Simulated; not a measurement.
**Hf3GeRu: one candidate of a structure search**

Where does this trial cell of Hf3GeRu go when cell and atoms are let free?

Program: an electronic-structure code. Level of theory: DFT PBE, scalar-relativistic, plane waves, PAW. These are calculated values, not measurements.

**1. The starting structure**

The structure is cubic, space group Pm-3m (No. 221). Conventional cell: a = 4.550 Å, b = 4.550 Å, c = 4.550 Å, α = 90.00°, β = 90.00°, γ = 90.00°. Hf (site symmetry 4/mmm) has 2 Ru at 2.27 Å as nearest neighbours. Ge (site symmetry m-3m) has 12 Hf at 3.22 Å as nearest neighbours. Ru (site symmetry m-3m) is surrounded by 6 Hf at 2.27 Å.

Structure file:

```cif
data_structure
_symmetry_space_group_name_H-M 'Pm-3m'
_symmetry_Int_Tables_number 221
_cell_length_a 4.5496
_cell_length_b 4.5496
_cell_length_c 4.5496
_cell_angle_alpha 90.000
_cell_angle_beta 90.000
_cell_angle_gamma 90.000
_cell_volume 94.17
loop_
_atom_site_label
_atom_site_type_symbol
_atom_site_symmetry_multiplicity
_atom_site_Wyckoff_symbol
_atom_site_fract_x
_atom_site_fract_y
_atom_site_fract_z
_atom_site_occupancy
Hf1 Hf 3 c 0.00000 0.50000 0.50000 1
Ge1 Ge 1 a 0.00000 0.00000 0.00000 1
Ru1 Ru 1 b 0.50000 0.50000 0.50000 1
```

A structure generator made this guess: species swapped into a database cell of Ca3BiN (Pm-3m, No. 221), with Hf on the Ca sites, Ge on the Bi sites and Ru on the N sites. The dimensions are guesses.

**2. The guess as it stands, on a coarse mesh**

Input file input.yaml:

```yaml
crystal:
  lattice:
    - [4.54962823, 0.0, 0.0]
    - [0.0, 4.54962823, 0.0]
    - [0.0, 0.0, 4.54962823]
  atoms:
    - { symbol: Hf, position: [0.0, 0.5, 0.5] }
    - { symbol: Hf, position: [0.5, 0.0, 0.5] }
    - { symbol: Hf, position: [0.5, 0.5, 0.0] }
    - { symbol: Ge, position: [0.0, 0.0, 0.0] }
    - { symbol: Ru, position: [0.5, 0.5, 0.5] }
basis:
  ecutwfc: 420
kpoints:
  mp_grid: { grid: [4, 4, 4] }
hamiltonian:
  xc: pbe
scf:
  occupations: { method: gaussian, width: 0.1 }
  lower_state_search: "off"
output:
  forces: true
  stress: true
  eigenvalues: true
```

The run is started by

```
dft run input.yaml --threads 1 --pin off --max-ram 2560MiB --backend cpu --events-out ev --progress --plain --runs-dir out
```

What it wrote, shortened:

```text
[...]
SCF converged after 8 iterations
Free energy (F): -57333.478134 eV
[...]
E sigma→0 (E₀):  -57333.463623 eV
Entropy (-TS):   -0.029022 eV (-5.804 meV/atom)
Fermi energy:    19.820453 eV
[...]
--- Forces (eV/Å), atoms counted from 1 ---
  atom   1  Hf     0.00000000    -0.00000000     0.00000000
  atom   2  Hf    -0.00000000    -0.00000000     0.00000000
  atom   3  Hf     0.00000000     0.00000000    -0.00000000
  atom   4  Ge    -0.00000000     0.00000000    -0.00000000
  atom   5  Ru     0.00000000    -0.00000000    -0.00000000
[...]
--- Stress (GPa, compression-positive) ---
       38.902615      -0.000000       0.000000
       -0.000000      38.902615       0.000000
        0.000000       0.000000      38.902615
  P = ⅓ Tr σ = 38.9026 GPa (389.026 kbar)
--- Band table (eV; the first three rows and the last of 10) ---
[...]
```

Wall time 10 s (1 thread of Intel Xeon at 2.70GHz, shared host); peak memory 0.43 GiB.

Read-out: pressure 38.9 GPa, largest force 0.00 eV/Å, gap on this mesh none (metal). A cheap, loose relaxation comes first.

(Continued in part 2 of 3.)
